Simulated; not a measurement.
# A two-dimensional sheet of C of the honeycomb type: buckling against lattice constant, part 3 of 4

A grid of calculations on a two-dimensional sheet of C of the honeycomb type (2 atoms in the cell), to see where the energy is lowest and how it rises around there.

DFT PBE, scalar-relativistic, plane waves, PAW.

## Step 6: Point (2.220 Å, 0.000 Å)

The sheet is isolated along c: the input cuts the Coulomb interaction between periodic copies.

input.yaml reads:

```yaml
crystal:
  lattice:
    - [2.22, 0.0, 0.0]
    - [-1.11, 1.9225763964, 0.0]
    - [0.0, 0.0, 28.0]
  atoms:
    - { symbol: C, position: [0.3333333333, 0.6666666667, 0.5] }
    - { symbol: C, position: [0.6666666667, 0.3333333333, 0.5] }
  periodic: [true, true, false]
basis:
  ecutwfc: 420
kpoints:
  mp_grid: { grid: [21, 21, 1] }
hamiltonian:
  xc: pbe
scf:
  occupations: { method: gaussian, width: 0.1 }
output:
  forces: true
  stress: true
  eigenvalues: true
```

On the command line:

```sh
$ dft run input.yaml --threads 1 --pin off --max-ram 3072MiB --backend cpu --events-out ev --progress --plain --runs-dir out
```

Standard output:

```text
Warning: RAYON_NUM_THREADS=1 ignored (pool sized by the plan → 1); use --threads N
Engine: dft, x86_64-unknown-linux-gnu
Pseudopotentials: kind: paw
Pseudopotential: C, paw, valence charge 4, recommended cutoff 420 eV (normal), C.paw
Functional definition: PBE
  parameter kappa = 0.804
  parameter beta = 0.06672455060314922
  exchange = pbe_x(kappa = kappa, mu = beta*pi^2/3)
  correlation = pbe_c(beta = beta)
Crystal: 2 atoms, lattice volume = 119.507 Å³
Basis set: ecut = 420 eV, 2373 PW (Γ), exchange–correlation on 30×30×384 points (8 copies of the dense FFT grid, shifted against one another)
Bands: 8, of which v1, the nominal top of the filled ones, is band 4 counted from 1 (3 counted from 0)
Symmetry: 24 space group operations
Space group: P6/mmm (ITA 191), of the structure as read, at distance tolerance 4.9e-5 Å
k-points: 48 of 441
Non-local potential: C, projectors of the file, l = 0: 2, l = 1: 2, l = 2: 1
PAW form: soft (Blöchl's): semilocal exchange-correlation on the pseudo side does not see the compensation charge
PAW one-centre angular grid: C, 110 points (default); XC on 64 Gauss nodes
Initial density: superposition of atomic densities (neutral atoms: chi_scale 0, normalization atom), corrected by the library's trained network
Initial wavefunctions: pseudopotential atomic-orbital guess
Functional: x = pbe(κ = 0.804, μ = 0.2195149727645171), c = pbe(β = 0.06672455060314922)
SCF iter   1: F=—  HF=-500.104525 eV  |F-HF|=—  |Δ(HF+E_count)|=         —  Δρ=2.14e-3  dr2=7.62e-3  ethr=1.77e-3  ⟨swp⟩=8.4  Hψ=3813  notcnv=0  defer=1
preconditioner: auto → LDOS  [metal: Δε(μ)=0.000 eV  Ē_g=17.119 eV  σ=0.100 eV  W_gap=0.00  n_scr=14 (ndim 8)  ℏωp=9.6 eV  f_vac=0.828  D(μ)=0.10/eV (n_scr^D=2)  β→1.0]
SCF iter   2: F=—  HF=-500.108366 eV  |F-HF|=—  |Δ(HF+E_count)|=   3.84e-3  Δρ=7.97e-4  dr2=1.02e-3  ethr=9.52e-5  ⟨swp⟩=3.8  Hψ=1329  notcnv=0  defer=1
SCF iter   3: F=—  HF=-500.107879 eV  |F-HF|=—  |Δ(HF+E_count)|=   4.87e-4  Δρ=1.00e-4  dr2=1.06e-5  ethr=1.28e-5  ⟨swp⟩=2.9  Hψ=891  notcnv=0
SCF iter   4: F=—  HF=-500.107949 eV  |F-HF|=—  |Δ(HF+E_count)|=   6.97e-5  Δρ=1.02e-5  dr2=6.88e-8  ethr=1.32e-7  ⟨swp⟩=3.2  Hψ=987  notcnv=0
iter 5 did not close the SCF: its close was put off for the readings that it lacked (scf_convergence_deferred on its scf_iter line)
SCF iter   5: F=-500.107951 eV  HF=-500.107951 eV  |F-HF|=1.20e-8  |Δ(HF+E_count)|=   2.01e-6  Δρ=8.44e-7  dr2=6.01e-10  ethr=8.60e-10  ⟨swp⟩=3.4  Hψ=743  notcnv=0
SCF iter   6: F=-500.107951 eV  HF=-500.107951 eV  |F-HF|=1.94e-10  |Δ(HF+E_count)|=   1.19e-8  Δρ=1.22e-7  dr2=1.03e-11  ethr=7.52e-12  ⟨swp⟩=9.6  Hψ=3060  notcnv=0
SCF 1 converged in 6 iterations: F = -500.107951 eV  dr2 = 1.03e-11
SCF converged after 6 iterations
Free energy (F): -500.107951 eV
Harris-Foulkes:  -500.107951 eV  (|F-HF|=1.94e-10)
Internal energy: -500.107440 eV  (E = F + TS)
E sigma→0 (E₀):  -500.107695 eV
Entropy (-TS):   -0.000512 eV (-0.256 meV/atom)
Fermi energy:    -3.197653 eV
--- Per-component energies (eV) ---
  E_band       = -108.720511
  E_kinetic    = 202.621266
  E_local      = -8994.489300  (includes V_loc(G=0)·N_el)
  E_nonlocal   = 60.627507
  E_hartree    = 4382.191520
  E_xc         = -101.202702
  E_vxc        = -125.577057  (∫ρ·V_xc dr)
  E_paw        = -200.882299  (= ΣΔE_a)
  E_vpaw       = -16.286127  (= ΣTr[D̂ρ^β])
  E_aug_tail   = 0.000021  (compensation charges beyond the density's cutoff)
  E_ewald      = 4151.026548
  E_smearing   = -0.000512  (= −TS)
  E_closure    = -0.000000  (closes the sum)
  Σ components = -500.107951   (vs F -500.107951, Δ=0.00e0)
--- Forces (eV/Å), atoms counted from 1 ---
  atom   1  C      0.00000000    -0.00000000     0.00000000
  atom   2  C      0.00000000     0.00000000     0.00000000
  max |Σ_I F_I| component: 1.11e-16 eV/Å
--- 2D stress c σ (N/m, compression-positive) ---
       68.267093       0.000000       0.000000
        0.000000      68.267093       0.000000
        0.000000       0.000000       0.000000
  P = ½ c Tr σ = 68.2671 N/m
--- Band table (eV; the first three rows and the last of 48) ---
  k-point 0: bands = ["-25.3810", "-13.1928", "-5.9610", "-5.9610", "-1.0363 (-1.0363°)", "-0.2206 (-0.2259°)", "0.2871", "0.4477"]
  k-point 1: bands = ["-25.3172", "-13.1105", "-6.2152", "-6.1230", "-0.9471 (-0.9471°)", "-0.1291 (-0.1344°)", "0.3791", "0.5396"]
  k-point 2: bands = ["-25.1259", "-12.8640", "-6.9321", "-6.5624", "-0.6791 (-0.6792°)", "0.1452 (0.1400°)", "0.6550", "0.8153"]
  k-point 47: bands = ["-16.6745", "-16.6745", "-16.2903", "-3.1977", "-3.1977", "7.9178", "11.5134", "11.5134"]
  ° read free of the cell's end (the report's vacuum.weakly_bound_levels)
```

It took 3.6 s on 1 thread of Intel Xeon Platinum 8259CL at 2.50GHz (Skylake/Cascade Lake), shared host; peak memory 0.41 GiB.

Read from this run: work function 3.20 eV.

## Step 7: Grid point (2.347 Å, 0.286 Å)

input.yaml reads:

```yaml
crystal:
  lattice:
    - [2.347, 0.0, 0.0]
    - [-1.1735, 2.0325616227, 0.0]
    - [0.0, 0.0, 28.0]
  atoms:
    - { symbol: C, position: [0.3333333333, 0.6666666667, 0.5051071429] }
    - { symbol: C, position: [0.6666666667, 0.3333333333, 0.4948928571] }
  periodic: [true, true, false]
basis:
  ecutwfc: 420
kpoints:
  mp_grid: { grid: [21, 21, 1] }
hamiltonian:
  xc: pbe
scf:
  occupations: { method: gaussian, width: 0.1 }
output:
  forces: true
  stress: true
  eigenvalues: true
```

On the command line:

```sh
$ dft run input.yaml --threads 1 --pin off --max-ram 3072MiB --backend cpu --events-out ev --progress --plain --runs-dir out
```

Standard output:

```text
Warning: RAYON_NUM_THREADS=1 ignored (pool sized by the plan → 1); use --threads N
Engine: dft, x86_64-unknown-linux-gnu
Pseudopotentials: kind: paw
Pseudopotential: C, paw, valence charge 4, recommended cutoff 420 eV (normal), C.paw
Functional definition: PBE
  parameter kappa = 0.804
  parameter beta = 0.06672455060314922
  exchange = pbe_x(kappa = kappa, mu = beta*pi^2/3)
  correlation = pbe_c(beta = beta)
Crystal: 2 atoms, lattice volume = 133.572 Å³
Basis set: ecut = 420 eV, 2529 PW (Γ), exchange–correlation on 32×32×384 points (8 copies of the dense FFT grid, shifted against one another)
Bands: 8, of which v1, the nominal top of the filled ones, is band 4 counted from 1 (3 counted from 0)
Symmetry: 12 space group operations
Space group: P-3m1 (ITA 164), of the structure as read, at distance tolerance 5.1e-5 Å
k-points: 48 of 441
Non-local potential: C, projectors of the file, l = 0: 2, l = 1: 2, l = 2: 1
PAW form: soft (Blöchl's): semilocal exchange-correlation on the pseudo side does not see the compensation charge
PAW one-centre angular grid: C, 110 points (default); XC on 64 Gauss nodes
Initial density: superposition of atomic densities (neutral atoms: chi_scale 0, normalization atom), corrected by the library's trained network
Initial wavefunctions: pseudopotential atomic-orbital guess
Functional: x = pbe(κ = 0.804, μ = 0.2195149727645171), c = pbe(β = 0.06672455060314922)
SCF iter   1: F=—  HF=-500.858410 eV  |F-HF|=—  |Δ(HF+E_count)|=         —  Δρ=1.99e-3  dr2=3.30e-3  ethr=1.77e-3  ⟨swp⟩=8.2  Hψ=3899  notcnv=0
preconditioner: auto → LDOS  [metal: Δε(μ)=0.000 eV  Ē_g=16.223 eV  σ=0.100 eV  W_gap=0.00  n_scr=14 (ndim 8)  ℏωp=9.1 eV  f_vac=0.832  D(μ)=0.10/eV (n_scr^D=2)  β→1.0]
SCF iter   2: F=—  HF=-500.861271 eV  |F-HF|=—  |Δ(HF+E_count)|=   2.86e-3  Δρ=1.78e-4  dr2=2.45e-5  ethr=4.12e-5  ⟨swp⟩=4.0  Hψ=1324  notcnv=0
SCF iter   3: F=—  HF=-500.861312 eV  |F-HF|=—  |Δ(HF+E_count)|=   4.13e-5  Δρ=3.70e-5  dr2=1.04e-6  ethr=3.06e-7  ⟨swp⟩=3.3  Hψ=812  notcnv=0
iter 4 did not close the SCF: its close was put off for the readings that it lacked (scf_convergence_deferred on its scf_iter line)
SCF iter   4: F=-500.861313 eV  HF=-500.861313 eV  |F-HF|=3.00e-8  |Δ(HF+E_count)|=   5.42e-7  Δρ=4.76e-6  dr2=2.13e-8  ethr=1.29e-8  ⟨swp⟩=3.0  Hψ=665  notcnv=0
iter 5 did not close the SCF: its close was put off for the readings that it lacked (scf_convergence_deferred on its scf_iter line)
SCF iter   5: F=-500.861313 eV  HF=-500.861313 eV  |F-HF|=2.06e-9  |Δ(HF+E_count)|=   3.24e-8  Δρ=6.31e-7  dr2=4.62e-10  ethr=2.66e-10  ⟨swp⟩=3.2  Hψ=719  notcnv=0
SCF iter   6: F=-500.861313 eV  HF=-500.861313 eV  |F-HF|=1.35e-10  |Δ(HF+E_count)|=   2.03e-9  Δρ=1.22e-7  dr2=9.68e-12  ethr=5.78e-12  ⟨swp⟩=7.7  Hψ=2811  notcnv=0
SCF 1 converged in 6 iterations: F = -500.861313 eV  dr2 = 9.68e-12
SCF converged after 6 iterations
Free energy (F): -500.861313 eV
Harris-Foulkes:  -500.861313 eV  (|F-HF|=1.35e-10)
Internal energy: -500.860801 eV  (E = F + TS)
E sigma→0 (E₀):  -500.861057 eV
Entropy (-TS):   -0.000512 eV (-0.256 meV/atom)
Fermi energy:    -3.984349 eV
--- Per-component energies (eV) ---
  E_band       = -105.195902
  E_kinetic    = 188.028191
  E_local      = -8016.427334  (includes V_loc(G=0)·N_el)
  E_nonlocal   = 56.591590
  E_hartree    = 3900.905679
  E_xc         = -97.704514
  E_vxc        = -121.058491  (∫ρ·V_xc dr)
  E_paw        = -199.137988  (= ΣΔE_a)
  E_vpaw       = -14.141267  (= ΣTr[D̂ρ^β])
  E_aug_tail   = 0.000017  (compensation charges beyond the density's cutoff)
  E_ewald      = 3666.883557
  E_smearing   = -0.000512  (= −TS)
  E_closure    = -0.000000  (closes the sum)
  Σ components = -500.861313   (vs F -500.861313, Δ=0.00e0)
--- Forces (eV/Å), atoms counted from 1 ---
  atom   1  C     -0.00000000    -0.00000000    -4.72468466
  atom   2  C      0.00000000     0.00000000     4.72468466
  max |Σ_I F_I| component: 7.40e-17 eV/Å
--- 2D stress c σ (N/m, compression-positive) ---
       23.235875      -0.000000       0.000000
       -0.000000      23.235875       0.000000
        0.000000       0.000000       0.000000
  P = ½ c Tr σ = 23.2359 N/m
--- Band table (eV; the first three rows and the last of 48) ---
  k-point 0: bands = ["-24.3566", "-12.2979", "-5.9761", "-5.9761", "-1.5409 (-1.5409°)", "-0.2284 (-0.2336°)", "0.2483", "0.4601"]
  k-point 1: bands = ["-24.2974", "-12.2295", "-6.2231", "-6.1139", "-1.4692 (-1.4692°)", "-0.1465 (-0.1516°)", "0.3297", "0.5424"]
  k-point 2: bands = ["-24.1199", "-12.0257", "-6.9139", "-6.4887", "-1.2565 (-1.2565°)", "0.0990 (0.0940°)", "0.5736", "0.7890"]
  k-point 47: bands = ["-16.5491", "-16.5491", "-14.8700", "-3.9843", "-3.9843", "6.0784", "10.2103", "10.2103"]
  ° read free of the cell's end (the report's vacuum.weakly_bound_levels)
```

It took 3.8 s on 1 thread of Intel Xeon Platinum 8259CL at 2.50GHz (Skylake/Cascade Lake), shared host; peak memory 0.42 GiB.

Read from this run: work function 3.98 eV.

## Step 8: Grid point (2.474 Å, 0.000 Å)

input.yaml reads:

```yaml
crystal:
  lattice:
    - [2.474, 0.0, 0.0]
    - [-1.237, 2.142546849, 0.0]
    - [0.0, 0.0, 28.0]
  atoms:
    - { symbol: C, position: [0.3333333333, 0.6666666667, 0.5] }
    - { symbol: C, position: [0.6666666667, 0.3333333333, 0.5] }
  periodic: [true, true, false]
basis:
  ecutwfc: 420
kpoints:
  mp_grid: { grid: [21, 21, 1] }
hamiltonian:
  xc: pbe
scf:
  occupations: { method: gaussian, width: 0.1 }
output:
  forces: true
  stress: true
  eigenvalues: true
```

On the command line:

```sh
$ dft run input.yaml --threads 1 --pin off --max-ram 3072MiB --backend cpu --events-out ev --progress --plain --runs-dir out
```

Standard output, cut to the lines that bear on the results:

```text
[...]
SCF converged after 6 iterations
Free energy (F): -501.883369 eV
[...]
E sigma→0 (E₀):  -501.883113 eV
Entropy (-TS):   -0.000512 eV (-0.256 meV/atom)
Fermi energy:    -4.272681 eV
[...]
--- Forces (eV/Å), atoms counted from 1 ---
  atom   1  C      0.00000000     0.00000000    -0.00000000
  atom   2  C      0.00000000    -0.00000000     0.00000000
[...]
--- 2D stress c σ (N/m, compression-positive) ---
       -1.245857      -0.000000       0.000000
       -0.000000      -1.245857      -0.000000
        0.000000       0.000000       0.000000
  P = ½ c Tr σ = -1.2459 N/m
--- Band table (eV; the first three rows and the last of 48) ---
  k-point 0: bands = ["-23.7176", "-11.8282", "-7.3244", "-7.3244", "-0.9820 (-0.9820°)", "-0.2196 (-0.2250°)", "0.2990", "0.4592"]
[...]
  ° read free of the cell's end (the report's vacuum.weakly_bound_levels)
```

It took 4 s on 1 thread of Intel Xeon Platinum 8259CL at 2.50GHz (Skylake/Cascade Lake), shared host; peak memory 0.44 GiB.

This gives work function 4.27 eV.

## Step 9: Grid point (2.347 Å, 0.857 Å)

input.yaml reads:

```yaml
crystal:
  lattice:
    - [2.347, 0.0, 0.0]
    - [-1.1735, 2.0325616227, 0.0]
    - [0.0, 0.0, 28.0]
  atoms:
    - { symbol: C, position: [0.3333333333, 0.6666666667, 0.5153035714] }
    - { symbol: C, position: [0.6666666667, 0.3333333333, 0.4846964286] }
  periodic: [true, true, false]
basis:
  ecutwfc: 420
kpoints:
  mp_grid: { grid: [21, 21, 1] }
hamiltonian:
  xc: pbe
scf:
  occupations: { method: gaussian, width: 0.1 }
output:
  forces: true
  stress: true
  eigenvalues: true
```

On the command line:

```sh
$ dft run input.yaml --threads 1 --pin off --max-ram 3072MiB --backend cpu --events-out ev --progress --plain --runs-dir out
```

Standard output:

```text
Warning: RAYON_NUM_THREADS=1 ignored (pool sized by the plan → 1); use --threads N
Engine: dft, x86_64-unknown-linux-gnu
Pseudopotentials: kind: paw
Pseudopotential: C, paw, valence charge 4, recommended cutoff 420 eV (normal), C.paw
Functional definition: PBE
  parameter kappa = 0.804
  parameter beta = 0.06672455060314922
  exchange = pbe_x(kappa = kappa, mu = beta*pi^2/3)
  correlation = pbe_c(beta = beta)
Crystal: 2 atoms, lattice volume = 133.572 Å³
Basis set: ecut = 420 eV, 2529 PW (Γ), exchange–correlation on 32×32×384 points (8 copies of the dense FFT grid, shifted against one another)
Bands: 8, of which v1, the nominal top of the filled ones, is band 4 counted from 1 (3 counted from 0)
Symmetry: 12 space group operations
Space group: P-3m1 (ITA 164), of the structure as read, at distance tolerance 5.1e-5 Å
k-points: 48 of 441
Non-local potential: C, projectors of the file, l = 0: 2, l = 1: 2, l = 2: 1
PAW form: soft (Blöchl's): semilocal exchange-correlation on the pseudo side does not see the compensation charge
PAW one-centre angular grid: C, 110 points (default); XC on 64 Gauss nodes
Initial density: superposition of atomic densities (neutral atoms: chi_scale 0, normalization atom), corrected by the library's trained network
Initial wavefunctions: pseudopotential atomic-orbital guess
Functional: x = pbe(κ = 0.804, μ = 0.2195149727645171), c = pbe(β = 0.06672455060314922)
SCF iter   1: F=—  HF=-495.946297 eV  |F-HF|=—  |Δ(HF+E_count)|=         —  Δρ=2.88e-3  dr2=7.74e-3  ethr=1.77e-3  ⟨swp⟩=7.4  Hψ=3613  notcnv=0
preconditioner: auto → LDOS  [metal: Δε(μ)=0.022 eV  Ē_g=13.364 eV  σ=0.100 eV  W_gap=0.12  n_scr=14 (ndim 8)  ℏωp=9.1 eV  f_vac=0.805  D(μ)=1.77/eV (n_scr^D=12)  β→1.0]
SCF iter   2: F=—  HF=-495.948200 eV  |F-HF|=—  |Δ(HF+E_count)|=   1.90e-3  Δρ=1.69e-3  dr2=3.47e-3  ethr=9.68e-5  ⟨swp⟩=3.5  Hψ=1328  notcnv=0  defer=4
SCF iter   3: F=—  HF=-495.948756 eV  |F-HF|=—  |Δ(HF+E_count)|=   5.56e-4  Δρ=3.08e-4  dr2=1.41e-4  ethr=4.34e-5  ⟨swp⟩=2.6  Hψ=671  notcnv=0  defer=4
SCF iter   4: F=—  HF=-495.948839 eV  |F-HF|=—  |Δ(HF+E_count)|=   8.22e-5  Δρ=7.01e-5  dr2=7.81e-6  ethr=1.76e-6  ⟨swp⟩=3.1  Hψ=789  notcnv=0  defer=4
SCF iter   5: F=—  HF=-495.948870 eV  |F-HF|=—  |Δ(HF+E_count)|=   3.10e-5  Δρ=9.51e-6  dr2=2.89e-7  ethr=9.76e-8  ⟨swp⟩=3.0  Hψ=731  notcnv=0  defer=4
SCF iter   6: F=-495.948870 eV  HF=-495.948870 eV  |F-HF|=1.43e-7  |Δ(HF+E_count)|=   3.70e-7  Δρ=2.20e-6  dr2=9.16e-9  ethr=1.25e-9  ⟨swp⟩=12.6  Hψ=2909  notcnv=0
SCF 1 converged in 6 iterations: F = -495.948870 eV  dr2 = 9.16e-9
SCF converged after 6 iterations
Free energy (F): -495.948870 eV
Harris-Foulkes:  -495.948870 eV  (|F-HF|=1.43e-7)
Internal energy: -495.939351 eV  (E = F + TS)
E sigma→0 (E₀):  -495.944111 eV
Entropy (-TS):   -0.009519 eV (-4.760 meV/atom)
Fermi energy:    -5.762076 eV
--- Per-component energies (eV) ---
  E_band       = -101.453162
  E_kinetic    = 168.646075
  E_local      = -7773.825049  (includes V_loc(G=0)·N_el)
  E_nonlocal   = 55.178720
  E_hartree    = 3787.267201
  E_xc         = -93.220135
  E_vxc        = -115.212280  (∫ρ·V_xc dr)
  E_paw        = -196.458408  (= ΣΔE_a)
  E_vpaw       = -10.780646  (= ΣTr[D̂ρ^β])
  E_aug_tail   = 0.000010  (compensation charges beyond the density's cutoff)
  E_ewald      = 3556.472235
  E_smearing   = -0.009519  (= −TS)
  E_closure    = -0.000000  (closes the sum)
  Σ components = -495.948870   (vs F -495.948870, Δ=0.00e0)
--- Forces (eV/Å), atoms counted from 1 ---
  atom   1  C     -0.00000000    -0.00000000    -8.44348927
  atom   2  C      0.00000000     0.00000000     8.44348927
  max |Σ_I F_I| component: 5.55e-17 eV/Å
--- 2D stress c σ (N/m, compression-positive) ---
       10.527001      -0.000000       0.000000
       -0.000000      10.527001       0.000000
        0.000000       0.000000       0.000000
  P = ½ c Tr σ = 10.5270 N/m
--- Band table (eV; the first three rows and the last of 48) ---
  k-point 0: bands = ["-24.3882", "-13.4726", "-6.4612", "-3.5840", "-3.5840", "-0.5167 (-0.5179°)", "-0.1751", "0.4504"]
  k-point 1: bands = ["-24.3238", "-13.4084", "-6.4066", "-3.8999", "-3.7251", "-0.4348 (-0.4360°)", "-0.0964", "0.5327"]
  k-point 2: bands = ["-24.1307", "-13.2167", "-6.2467", "-4.7620", "-4.1030", "-0.1900 (-0.1912°)", "0.1385", "0.7795"]
  k-point 47: bands = ["-15.9677", "-15.9677", "-13.0962", "-6.1734", "-6.1734", "-0.4636", "5.7216", "5.7216"]
  ° read free of the cell's end (the report's vacuum.weakly_bound_levels)
```

Wall time 3.3 s (1 thread of Intel Xeon Platinum 8259CL at 2.50GHz (Skylake/Cascade Lake), shared host); peak memory 0.42 GiB.

This gives work function 5.76 eV.

## Step 10: Grid point (2.283 Å, 0.286 Å)

input.yaml reads:

```yaml
crystal:
  lattice:
    - [2.283, 0.0, 0.0]
    - [-1.1415, 1.9771359968, 0.0]
    - [0.0, 0.0, 28.0]
  atoms:
    - { symbol: C, position: [0.3333333333, 0.6666666667, 0.5051071429] }
    - { symbol: C, position: [0.6666666667, 0.3333333333, 0.4948928571] }
  periodic: [true, true, false]
basis:
  ecutwfc: 420
kpoints:
  mp_grid: { grid: [21, 21, 1] }
hamiltonian:
  xc: pbe
scf:
  occupations: { method: gaussian, width: 0.1 }
output:
  forces: true
  stress: true
  eigenvalues: true
```

On the command line:

```sh
$ dft run input.yaml --threads 1 --pin off --max-ram 3072MiB --backend cpu --events-out ev --progress --plain --runs-dir out
```

Standard output, cut to the lines that bear on the results:

```text
[...]
SCF converged after 6 iterations
Free energy (F): -500.356314 eV
[...]
E sigma→0 (E₀):  -500.356058 eV
Entropy (-TS):   -0.000512 eV (-0.256 meV/atom)
Fermi energy:    -3.681009 eV
[...]
--- Forces (eV/Å), atoms counted from 1 ---
  atom   1  C      0.00000000     0.00000000    -4.44505152
  atom   2  C      0.00000000    -0.00000000     4.44505152
[...]
--- 2D stress c σ (N/m, compression-positive) ---
       40.560675      -0.000000       0.000000
       -0.000000      40.560675       0.000000
        0.000000       0.000000       0.000000
  P = ½ c Tr σ = 40.5607 N/m
--- Band table (eV; the first three rows and the last of 48) ---
  k-point 0: bands = ["-24.7935", "-12.6259", "-5.5353", "-5.5353", "-1.5679 (-1.5679°)", "-0.2322 (-0.2373°)", "0.2468", "0.4565"]
[...]
  ° read free of the cell's end (the report's vacuum.weakly_bound_levels)
```

Wall time 3.6 s (1 thread of Intel Xeon Platinum 8259CL at 2.50GHz (Skylake/Cascade Lake), shared host); peak memory 0.43 GiB.

Read from this run: work function 3.68 eV.

## Step 11: The run at (2.347 Å, 0.429 Å)

input.yaml reads:

```yaml
crystal:
  lattice:
    - [2.347, 0.0, 0.0]
    - [-1.1735, 2.0325616227, 0.0]
    - [0.0, 0.0, 28.0]
  atoms:
    - { symbol: C, position: [0.3333333333, 0.6666666667, 0.5076607143] }
    - { symbol: C, position: [0.6666666667, 0.3333333333, 0.4923392857] }
  periodic: [true, true, false]
basis:
  ecutwfc: 420
kpoints:
  mp_grid: { grid: [21, 21, 1] }
hamiltonian:
  xc: pbe
scf:
  occupations: { method: gaussian, width: 0.1 }
output:
  forces: true
  stress: true
  eigenvalues: true
```

On the command line:

```sh
$ dft run input.yaml --threads 1 --pin off --max-ram 3072MiB --backend cpu --events-out ev --progress --plain --runs-dir out
```

Standard output, cut to the lines that bear on the results:

```text
[...]
SCF converged after 6 iterations
Free energy (F): -499.997245 eV
[...]
E sigma→0 (E₀):  -499.996989 eV
Entropy (-TS):   -0.000512 eV (-0.256 meV/atom)
Fermi energy:    -4.177321 eV
[...]
--- Forces (eV/Å), atoms counted from 1 ---
  atom   1  C     -0.00000000    -0.00000000    -7.39224834
  atom   2  C      0.00000000     0.00000000     7.39224834
[...]
--- 2D stress c σ (N/m, compression-positive) ---
       21.730287      -0.000000       0.000000
       -0.000000      21.730287       0.000000
        0.000000       0.000000       0.000000
  P = ½ c Tr σ = 21.7303 N/m
--- Band table (eV; the first three rows and the last of 48) ---
  k-point 0: bands = ["-24.0780", "-12.1537", "-5.0717", "-5.0717", "-2.3092", "-0.2324 (-0.2376°)", "0.1962", "0.4691"]
[...]
  ° read free of the cell's end (the report's vacuum.weakly_bound_levels)
```

Run time: 3.8 s. Hardware: 1 thread of Intel Xeon Platinum 8259CL at 2.50GHz (Skylake/Cascade Lake), shared host; peak memory 0.42 GiB.

This gives work function 4.18 eV.

[end of part 3 of 4]
